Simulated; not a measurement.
# TiC3: which structure is lowest, part 4 of 4

2 trial structures of TiC3 are relaxed, then compared.

DFT PBE, scalar-relativistic, plane waves, PAW. Earlier steps stand in the parts before.

### 8 Relaxing cell and atoms (candidate B)

input.yaml reads:

```yaml
crystal:
  lattice:
    - [4.0584686737, 0.0, 0.0]
    - [0.0, 4.0584686737, 0.0]
    - [0.0, 0.0, 4.0584686737]
  atoms:
    - { symbol: Ti, position: [0.0, 0.0, 0.0] }
    - { symbol: Ti, position: [0.5, 0.5, 0.5] }
    - { symbol: C, position: [0.0, 0.5, 0.25] }
    - { symbol: C, position: [0.0, 0.5, 0.75] }
    - { symbol: C, position: [0.25, 0.0, 0.5] }
    - { symbol: C, position: [0.75, 0.0, 0.5] }
    - { symbol: C, position: [0.5, 0.75, 0.0] }
    - { symbol: C, position: [0.5, 0.25, 0.0] }
basis:
  ecutwfc: 420
kpoints:
  mp_grid: { grid: [10, 10, 10] }
hamiltonian:
  xc: pbe
scf:
  occupations: { method: gaussian, width: 0.1 }
output:
  forces: true
  stress: true
  eigenvalues: true
  write_density: true
  write_potential: true
  elf: true
  volumetric_format: npy
relax:
  adjacent_minimum: "off"
  f_tol: 0.01
  max_steps: 80
  cell: { stress_tol: 0.05 }
```

Launch:

```
dft run input.yaml --threads 1 --pin off --max-ram 2560MiB --backend cpu --events-out ev --progress --plain --runs-dir out
```

Standard output:

```text
Warning: RAYON_NUM_THREADS=1 ignored (pool sized by the plan → 1); use --threads N
Engine: dft, x86_64-unknown-linux-gnu
Pseudopotentials: kind: paw
Pseudopotential: Ti, paw, valence charge 12, recommended cutoff 420 eV (normal), Ti.paw
Pseudopotential: C, paw, valence charge 4, recommended cutoff 420 eV (normal), C.paw
Functional definition: PBE
  parameter kappa = 0.804
  parameter beta = 0.06672455060314922
  exchange = pbe_x(kappa = kappa, mu = beta*pi^2/3)
  correlation = pbe_c(beta = beta)
Crystal: 8 atoms, lattice volume = 66.848 Å³
Basis set: ecut = 420 eV, 1309 PW (Γ), exchange–correlation on 60×60×60 points (8 copies of the dense FFT grid, shifted against one another)
Bands: 32, of which v1, the nominal top of the filled ones, is band 24 counted from 1 (23 counted from 0)
Symmetry: 48 space group operations
Space group: Pm-3n (ITA 223), of the structure as read, at distance tolerance 4.1e-5 Å
k-points: 56 of 1000
Non-local potential: Ti, projectors of the file, l = 0: 3, l = 1: 2, l = 2: 3, l = 3: 1
Non-local potential: C, projectors of the file, l = 0: 2, l = 1: 2, l = 2: 1
PAW form: soft (Blöchl's): semilocal exchange-correlation on the pseudo side does not see the compensation charge
PAW one-centre angular grid: Ti, 590 points (default); XC on 64 Gauss nodes
PAW one-centre angular grid: C, 110 points (default); XC on 64 Gauss nodes
Initial density: superposition of atomic densities (neutral atoms: chi_scale 0, normalization atom), corrected by the library's trained network
Initial wavefunctions: pseudopotential atomic-orbital guess
Functional: x = pbe(κ = 0.804, μ = 0.2195149727645171), c = pbe(β = 0.06672455060314922)
SCF iter   1: F=—  HF=-6489.188109 eV  |F-HF|=—  |Δ(HF+E_count)|=         —  Δρ=1.45e-2  dr2=2.07e-1  ethr=1.77e-3  ⟨swp⟩=4.0  Hψ=6949  notcnv=0
preconditioner: auto → Kerker (q_TF=auto, 2.582 Å⁻¹)  [metal: Δε(μ)=0.008 eV  Ē_g=7.823 eV  σ=0.100 eV  W_gap=0.04  n_scr=18 (ndim 8)  ℏωp=25.7 eV  f_vac=0.000  D(μ)=6.02/eV (n_scr^D=80)]
SCF iter   2: F=—  HF=-6489.159345 eV  |F-HF|=—  |Δ(HF+E_count)|=   2.88e-2  Δρ=5.02e-3  dr2=2.30e-2  ethr=4.30e-4  ⟨swp⟩=2.0  Hψ=2531  notcnv=0  defer=92
SCF iter   3: F=—  HF=-6489.156081 eV  |F-HF|=—  |Δ(HF+E_count)|=   3.26e-3  Δρ=1.56e-3  dr2=1.20e-3  ethr=4.80e-5  ⟨swp⟩=2.0  Hψ=2112  notcnv=0  defer=92
SCF iter   4: F=—  HF=-6489.155973 eV  |F-HF|=—  |Δ(HF+E_count)|=   1.08e-4  Δρ=2.49e-4  dr2=3.35e-5  ethr=2.49e-6  ⟨swp⟩=2.7  Hψ=3124  notcnv=0  defer=92
SCF iter   5: F=—  HF=-6489.155837 eV  |F-HF|=—  |Δ(HF+E_count)|=   1.36e-4  Δρ=3.93e-5  dr2=4.40e-7  ethr=6.97e-8  ⟨swp⟩=2.1  Hψ=2649  notcnv=0  defer=98
SCF iter   6: F=-6489.155837 eV  HF=-6489.155838 eV  |F-HF|=1.04e-8  |Δ(HF+E_count)|=   2.88e-7  Δρ=6.21e-6  dr2=1.84e-8  ethr=2.08e-10  ⟨swp⟩=11.2  Hψ=9958  notcnv=0
SCF 1 converged in 6 iterations: F = -6489.155837 eV  dr2 = 1.84e-8
relax step   1: F+E_penalty+E_count = -6489.15583750 eV  Δ(F+E_penalty+E_count) = +0.000e0 eV  max|allowed force component| = 1.486e-16 eV/Å  Δτ_max = 0.0000 Å  P = +0.149 GPa  Ω = 66.848 Å³  (6 SCF iters, dr2 threshold 1.00e-7 eV, accepted)
Crystal: 8 atoms, lattice volume = 66.880 Å³
Basis set: ecut = 420 eV, 1357 PW (Γ), exchange–correlation on 60×60×60 points (8 copies of the dense FFT grid, shifted against one another)
Initial density: handed on by an earlier stage of this run
Initial wavefunctions: those handed on with the density
iter 1 solved again at ethr=1.40e-9 eV; its pass at ethr=3.10e-3 eV (dr2=6.71e-7 eV) is discarded
SCF iter   1: F=—  HF=-6489.155913 eV  |F-HF|=—  |Δ(HF+E_count)|=         —  Δρ=3.34e-5  dr2=5.79e-7  ethr=1.40e-9  ⟨swp⟩=2.0  Hψ=9150  notcnv=0
preconditioner: auto → Kerker (q_TF=auto, 2.582 Å⁻¹)  [metal: Δε(μ)=0.006 eV  Ē_g=7.769 eV  σ=0.100 eV  W_gap=0.04  n_scr=18 (ndim 8)  ℏωp=25.7 eV  f_vac=0.000  D(μ)=6.57/eV (n_scr^D=80)]
SCF iter   2: F=—  HF=-6489.155777 eV  |F-HF|=—  |Δ(HF+E_count)|=   1.36e-4  Δρ=1.93e-5  dr2=1.92e-7  ethr=1.21e-9  ⟨swp⟩=2.0  Hψ=2390  notcnv=0
iter 3 did not close the SCF: its close was put off for the readings that it lacked (scf_convergence_deferred on its scf_iter line)
SCF iter   3: F=-6489.155777 eV  HF=-6489.155777 eV  |F-HF|=3.43e-9  |Δ(HF+E_count)|=   2.62e-8  Δρ=3.49e-6  dr2=9.20e-9  ethr=3.99e-10  ⟨swp⟩=2.3  Hψ=2722  notcnv=0
iter 4 did not close the SCF: its close was put off for the readings that it lacked (scf_convergence_deferred on its scf_iter line)
SCF iter   4: F=-6489.155777 eV  HF=-6489.155777 eV  |F-HF|=1.20e-10  |Δ(HF+E_count)|=  1.11e-10  Δρ=1.07e-6  dr2=4.66e-10  ethr=1.92e-11  ⟨swp⟩=2.0  Hψ=2250  notcnv=0
iter 5 did not close the SCF: its close was put off for the readings that it lacked (scf_convergence_deferred on its scf_iter line)
SCF iter   5: F=-6489.155777 eV  HF=-6489.155777 eV  |F-HF|=1.82e-12  |Δ(HF+E_count)|=  1.64e-10  Δρ=1.68e-7  dr2=1.25e-11  ethr=1.00e-12  ⟨swp⟩=2.3  Hψ=3062  notcnv=0
SCF iter   6: F=-6489.155777 eV  HF=-6489.155777 eV  |F-HF|=0.00e0  |Δ(HF+E_count)|=  3.64e-12  Δρ=3.73e-8  dr2=1.19e-12  ethr=1.00e-12  ⟨swp⟩=3.6  Hψ=6613  notcnv=0
SCF 2 converged in 6 iterations: F = -6489.155777 eV  dr2 = 1.19e-12
relax step   2: F+E_penalty+E_count = -6489.15577674 eV  Δ(F+E_penalty+E_count) = +6.076e-5 eV  max|allowed force component| = 1.058e-16 eV/Å  Δτ_max = 0.0000 Å  P = +0.043 GPa  Ω = 66.880 Å³  energy of the carried Pulay correction = -8.015e-5 eV  (6 SCF iters, accepted)
Initial wavefunctions: pseudopotential atomic-orbital guess (no wavefunctions were taken with the density)
iter 1 solved again at ethr=5.68e-9 eV; its pass at ethr=3.10e-3 eV (dr2=2.73e-6 eV) is discarded
SCF iter   1: F=—  HF=-6489.155924 eV  |F-HF|=—  |Δ(HF+E_count)|=         —  Δρ=8.07e-5  dr2=9.13e-8  ethr=5.68e-9  ⟨swp⟩=3.2  Hψ=12042  notcnv=0
SCF iter   2: F=—  HF=-6489.155796 eV  |F-HF|=—  |Δ(HF+E_count)|=   1.28e-4  Δρ=4.10e-5  dr2=2.32e-8  ethr=1.90e-10  ⟨swp⟩=2.7  Hψ=2758  notcnv=0
SCF iter   3: F=—  HF=-6489.155799 eV  |F-HF|=—  |Δ(HF+E_count)|=   2.76e-6  Δρ=1.10e-6  dr2=2.80e-10  ethr=4.82e-11  ⟨swp⟩=1.0  Hψ=1792  notcnv=0
iter 4 did not close the SCF: its close was put off for the readings that it lacked (scf_convergence_deferred on its scf_iter line)
SCF iter   4: F=-6489.155799 eV  HF=-6489.155799 eV  |F-HF|=3.64e-12  |Δ(HF+E_count)|=   1.28e-9  Δρ=1.33e-7  dr2=2.94e-12  ethr=1.00e-12  ⟨swp⟩=2.0  Hψ=2226  notcnv=0
iter 5 did not close the SCF: its close was put off for the readings that it lacked (scf_convergence_deferred on its scf_iter line)
SCF iter   5: F=-6489.155799 eV  HF=-6489.155799 eV  |F-HF|=0.00e0  |Δ(HF+E_count)|=  2.73e-12  Δρ=4.67e-8  dr2=3.92e-13  ethr=1.00e-12  ⟨swp⟩=1.0  Hψ=1792  notcnv=0
iter 6 did not close the SCF: its close was put off for the readings that it lacked (scf_convergence_deferred on its scf_iter line)
SCF iter   6: F=-6489.155799 eV  HF=-6489.155799 eV  |F-HF|=1.82e-12  |Δ(HF+E_count)|=    0.00e0  Δρ=4.78e-9  dr2=1.77e-14  ethr=1.00e-12  ⟨swp⟩=1.0  Hψ=1792  notcnv=0
iter 7 did not close the SCF: its close was put off for the readings that it lacked (scf_convergence_deferred on its scf_iter line)
SCF iter   7: F=-6489.155799 eV  HF=-6489.155799 eV  |F-HF|=0.00e0  |Δ(HF+E_count)|=  1.82e-12  Δρ=1.06e-9  dr2=6.78e-16  ethr=1.00e-12  ⟨swp⟩=1.0  Hψ=1792  notcnv=0
SCF iter   8: F=-6489.155799 eV  HF=-6489.155799 eV  |F-HF|=9.09e-13  |Δ(HF+E_count)|=  2.73e-12  Δρ=1.07e-10  dr2=2.90e-18  ethr=1.00e-12  ⟨swp⟩=1.9  Hψ=4086  notcnv=0
SCF 3 converged in 8 iterations: F = -6489.155799 eV  dr2 = 2.90e-18
relax step   3: F+E_penalty+E_count = -6489.15579888 eV  Δ(F+E_penalty+E_count) = -2.214e-5 eV  max|allowed force component| = 1.116e-16 eV/Å  Δτ_max = 0.0000 Å  P = +0.044 GPa  Ω = 66.880 Å³  stress off target by 4.42e-2 GPa  SCF on the basis re-selected at this cell (its energy is not comparable with the rows above)  (8 SCF iters)
basis re-selected at this cell: Δ(F+E_penalty+E_count) = -2.214e-5 eV, ΔP = +0.001 GPa vs the last step (what re-selecting the basis moved, of the pressure what is left beyond the Pulay correction that the steps carried, after the strain that the cell walked since its last selection, with what the two solves' SCF thresholds leave and, on support functions, any second-order correction that the steps lacked; it is no measure of the basis error at this ecutwfc). This SCF's stress stands 4.42e-2 GPa from its target on what of the cell is left free (relax.cell.stress_tol is 5.00e-2 GPa) and its largest allowed force component is 1.12e-16 eV/Å (relax.f_tol is 1.00e-2 eV/Å): within both
SCF converged after 8 iterations
Free energy (F): -6489.155799 eV
Harris-Foulkes:  -6489.155799 eV  (|F-HF|=9.09e-13)
Internal energy: -6489.122963 eV  (E = F + TS)
E sigma→0 (E₀):  -6489.139381 eV
Entropy (-TS):   -0.032835 eV (-4.104 meV/atom)
Fermi energy:    13.575955 eV
--- Per-component energies (eV) ---
  E_band       = -157.881964
  E_kinetic    = 1041.988038
  E_local      = -1799.703711  (includes V_loc(G=0)·N_el)
  E_nonlocal   = 178.481455
  E_hartree    = 693.278393
  E_xc         = -479.142269
  E_vxc        = -596.123415  (∫ρ·V_xc dr)
  E_paw        = -2680.912385  (= ΣΔE_a)
  E_vpaw       = -369.081253  (= ΣTr[D̂ρ^β])
  E_aug_tail   = 0.000136  (compensation charges beyond the density's cutoff)
  E_ewald      = -3443.112621
  E_smearing   = -0.032835  (= −TS)
  E_closure    = 0.000000  (closes the sum)
  Σ components = -6489.155799   (vs F -6489.155799, Δ=0.00e0)
--- Forces (eV/Å), atoms counted from 1 ---
  atom   1  Ti     0.00000000     0.00000000    -0.00000000
  atom   2  Ti     0.00000000    -0.00000000     0.00000000
  atom   3  C      0.00000000    -0.00000000    -0.00000000
  atom   4  C      0.00000000    -0.00000000     0.00000000
  atom   5  C     -0.00000000    -0.00000000     0.00000000
  atom   6  C      0.00000000     0.00000000     0.00000000
  atom   7  C      0.00000000     0.00000000     0.00000000
  atom   8  C     -0.00000000    -0.00000000    -0.00000000
  max |Σ_I F_I| component: 1.39e-17 eV/Å
--- Stress (GPa, compression-positive) ---
        0.044243       0.000000       0.000000
        0.000000       0.044243      -0.000000
        0.000000       0.000000       0.044243
  P = ⅓ Tr σ = 0.0442 GPa (0.442 kbar)
--- Band table (eV; the first three rows and the last of 56) ---
  k-point 0: bands = ["-43.0536", "-43.0334", "-19.4151", "-19.4151", "-19.4151", "-19.3221", "-19.3221", "-19.3221", "-2.3767", "2.0971", "2.0971", "6.0136", "6.0136", "6.0136", "7.9194", "7.9194", "9.3303", "10.0758", "10.0758", "10.0758", "10.3284", "10.3284", "10.3284", "13.3507", "13.3507", "13.3507", "14.9163", "14.9163", "14.9163", "17.3428", "17.3428", "17.8601"]
  k-point 1: bands = ["-43.0531", "-43.0338", "-19.4156", "-19.4127", "-19.4127", "-19.3272", "-19.3242", "-19.3242", "-2.2933", "1.9485", "2.1652", "5.9507", "6.0313", "6.0313", "7.5468", "7.9789", "9.3747", "9.3747", "9.5608", "10.1368", "10.8497", "11.0998", "11.0998", "13.2404", "13.4080", "13.4080", "14.3794", "14.9357", "14.9357", "17.3587", "17.6824", "17.8047"]
  k-point 2: bands = ["-43.0514", "-43.0351", "-19.4161", "-19.4057", "-19.4057", "-19.3410", "-19.3305", "-19.3305", "-2.0472", "1.5256", "2.3688", "5.7280", "6.0854", "6.0854", "7.0402", "8.1373", "8.6658", "8.6658", "10.1029", "10.3171", "11.9055", "11.9931", "11.9931", "12.9332", "13.3137", "13.5774", "13.5774", "14.9985", "14.9985", "17.4069", "17.7166", "17.7435"]
  k-point 55: bands = ["-43.0413", "-43.0413", "-19.3928", "-19.3928", "-19.3928", "-19.3928", "-19.3928", "-19.3928", "2.3316", "2.3316", "2.3316", "2.3316", "2.3316", "2.3316", "7.6025", "7.6025", "12.1762", "12.1762", "12.1762", "12.1762", "13.6183", "13.6183", "13.6183", "13.6183", "13.6183", "13.6183", "14.3871", "14.3871", "14.3871", "14.3871", "14.3871", "14.3871"]
--- Relaxed structure (2 steps of the walk, 2 accepted, 1 SCFs on fresh bases) ---
  F+E_penalty+E_count = -6489.15579888 eV   max|allowed force component| = 1.116e-16 eV/Å   (the final SCF, on the basis selected at the relaxed cell)
  cell:  # Å, volume = 66.8801 Å³
    - [4.059123101625397, 0.0, 0.0]
    - [0.0, 4.059123101625397, 0.0]
    - [0.0, 0.0, 4.059123101625397]
  atoms:
    - { symbol: Ti, position: [-1.2259104167150044e-34, 1.186364919401617e-35, -2.4715935820867018e-36] }
    - { symbol: Ti, position: [0.5, 0.5, 0.5] }
    - { symbol: C, position: [9.490919355212936e-35, 0.5, 0.25] }
    - { symbol: C, position: [9.490919355212936e-35, 0.5, 0.7499999999999999] }
    - { symbol: C, position: [0.25, -5.931824597008085e-35, 0.5] }
    - { symbol: C, position: [0.7499999999999999, -6.585648245636218e-52, 0.5] }
    - { symbol: C, position: [0.5, 0.7499999999999999, 1.3346605343268194e-35] }
    - { symbol: C, position: [0.5, 0.25, 9.39205561192947e-36] }
```

Wall time 14 s (1 thread of Intel Xeon 6975P-C (Granite Rapids), shared host); peak memory 0.43 GiB.

The steps of the relaxation:

```
step  E - E(step 1) (eV/cell)  largest force component (eV/Å)  pressure (GPa)  volume (Å³)
   1                   0.0000                          0.0000            0.15        66.85
   2                   0.0001                          0.0000            0.04        66.88
   3                   0.0000                          0.0000            0.04        66.88
```

Step 1 is the start. Step 3 repeats the geometry before it on a plane-wave basis chosen anew for that cell, so its energy need not be comparable with the rows above.

|  | before | after | change |
| --- | --- | --- | --- |
| a (Å) | 4.058 | 4.059 | 0.0 % |
| b (Å) | 4.058 | 4.059 | 0.0 % |
| c (Å) | 4.058 | 4.059 | 0.0 % |
| volume (Å³/atom) | 8.36 | 8.36 | 0.0 % |
| shortest distance (Å) | 2.029 | 2.030 | 0.0 % |
| space group (0.01 Å) | Pm-3n | Pm-3n | same |

Forces and stress were held to the start's 48 operations: a distortion of lower symmetry was not tested.

Density in a lattice plane of the grid's cell (edges 4.06 and 4.06 Å, at 0.000 of the third edge), which holds Ti and C.

Ten even steps from '0' (0.18 e/Å³) to '9' (10.14 e/Å³):
```
987420000000000000002478
764210000000000000001246
321100000000000000000112
000000000000000000000000
000000000000000000000000
000000000000000000000000
000000000000000000000000
000011110000000001111000
000011111000000011111000
000111111100000111111100
000011111000000011111000
000011110000000001111000
000000000000000000000000
000000000000000000000000
000000000000000000000000
000000000000000000000000
321100000000000000000112
764210000000000000001246
987420000000000000002478
997520000000000000002579
```
Columns run along the first of these edges and rows up along the second, over one cell in 24 and 20 even steps from the bottom left corner. Atoms in the plane (fractional): Ti at (1.00, 1.00), C at (0.25, 0.50), C at (0.75, 0.50).

ELF in the same plane.

Ten even steps from '0' (0.00) to '9' (0.82):
```
125763123555655532136752
667642123344444332124676
776421112222222221112467
443212222111111122221234
222345554211011245554322
235689987531113578998653
457999998753235789999975
578998778875457887789987
678864336887678863346887
678752125887678852125787
678864336887678863346887
578998778875457887789987
457999998753235789999975
235689987531113578998653
222345554211011245554322
443212222111111122221234
776421112222222221112467
667642123344444332124676
125763123555655532136752
004764224566666542246740
```
Columns run along the first of these edges and rows up along the second, over one cell in 24 and 20 even steps from the bottom left corner. Atoms in the plane (fractional): Ti at (1.00, 1.00), C at (0.25, 0.50), C at (0.75, 0.50).

Both are smooth fields of the valence electrons: close to the nuclei they are not physical.

The highest ELF values outside the cores: 0.84 in the shell around C, 0.7 Å from C.

### 9 Changing settings: mp_grid.grid [7, 7, 7]

input.yaml reads:

```yaml
crystal:
  lattice:
    - [4.0591231016, 0.0, 0.0]
    - [0.0, 4.0591231016, 0.0]
    - [0.0, 0.0, 4.0591231016]
  atoms:
    - { symbol: Ti, position: [0.0, 0.0, 0.0] }
    - { symbol: Ti, position: [0.5, 0.5, 0.5] }
    - { symbol: C, position: [0.0, 0.5, 0.25] }
    - { symbol: C, position: [0.0, 0.5, 0.75] }
    - { symbol: C, position: [0.25, 0.0, 0.5] }
    - { symbol: C, position: [0.75, 0.0, 0.5] }
    - { symbol: C, position: [0.5, 0.75, 0.0] }
    - { symbol: C, position: [0.5, 0.25, 0.0] }
basis:
  ecutwfc: 420
kpoints:
  mp_grid: { grid: [7, 7, 7] }
hamiltonian:
  xc: pbe
scf:
  occupations: { method: gaussian, width: 0.1 }
output:
  forces: true
  eigenvalues: true
  stress: true
```

Launch:

```
dft run input.yaml --threads 1 --pin off --max-ram 2560MiB --backend cpu --events-out ev --progress --plain --runs-dir out
```

Standard output, shortened:

```text
Warning: RAYON_NUM_THREADS=1 ignored (pool sized by the plan → 1); use --threads N
[...]
[... 4 set-up lines as earlier in the session ...]
[...]
Crystal: 8 atoms, lattice volume = 66.880 Å³
[...]
  atom   5  C      0.00000000    -0.00000000     0.00000000
  atom   6  C      0.00000000     0.00000000     0.00000000
  atom   7  C      0.00000000     0.00000000     0.00000000
  atom   8  C     -0.00000000    -0.00000000     0.00000000
[...]
--- Stress (GPa, compression-positive) ---
       -0.156261      -0.000000       0.000000
        0.000000      -0.156261       0.000000
        0.000000       0.000000      -0.156261
  P = ⅓ Tr σ = -0.1563 GPa (-1.563 kbar)
--- Band table (eV; the first three rows and the last of 20) ---
[...]
```

It took 2 s on 1 thread of Intel Xeon 6975P-C (Granite Rapids), shared host; peak memory 0.36 GiB.

| run | ending | energy change | pressure (GPa) | gap (eV) | force (eV/Å) | cycles | time |
| --- | --- | --- | --- | --- | --- | --- | --- |
| step 8 | converged | 0 | 0.0 | 0.00 | 0.00 | - | 14 s |
| variant | converged | +0.6 meV/atom | -0.2 | 0.00 | 0.00 | 6 | 2 s |

Changing the k-point mesh moves the energy by +0.6 meV/atom. Sampling errors of the energy have no fixed sign.

### 10 Results

The summary covers parts 1 to 4.

Formation energies count from the elements, computed with the same settings in runs not shown here.

```
candidate                       start  space group at the end  atoms  volume (Å³/atom)  energy above the lowest (meV/atom)  gap on the mesh (eV)  formation energy (eV/atom)
        B   A15 type (Pm-3n, No. 223)                   Pm-3n      8              8.36                                 0.0                  0.00                      +1.982
        A  ReO3 type (Pm-3m, No. 221)                   Pm-3m      4             16.60                               695.8                  0.00                      +2.678
```

In words: The lowest is B, in Pm-3n; A follows 696 meV/atom higher. The ranking holds among these candidates alone. The lowest formation energy here, +1.98 eV/atom, is positive, so the elements lie lower than the structures tried; another structure of the compound can lie lower.
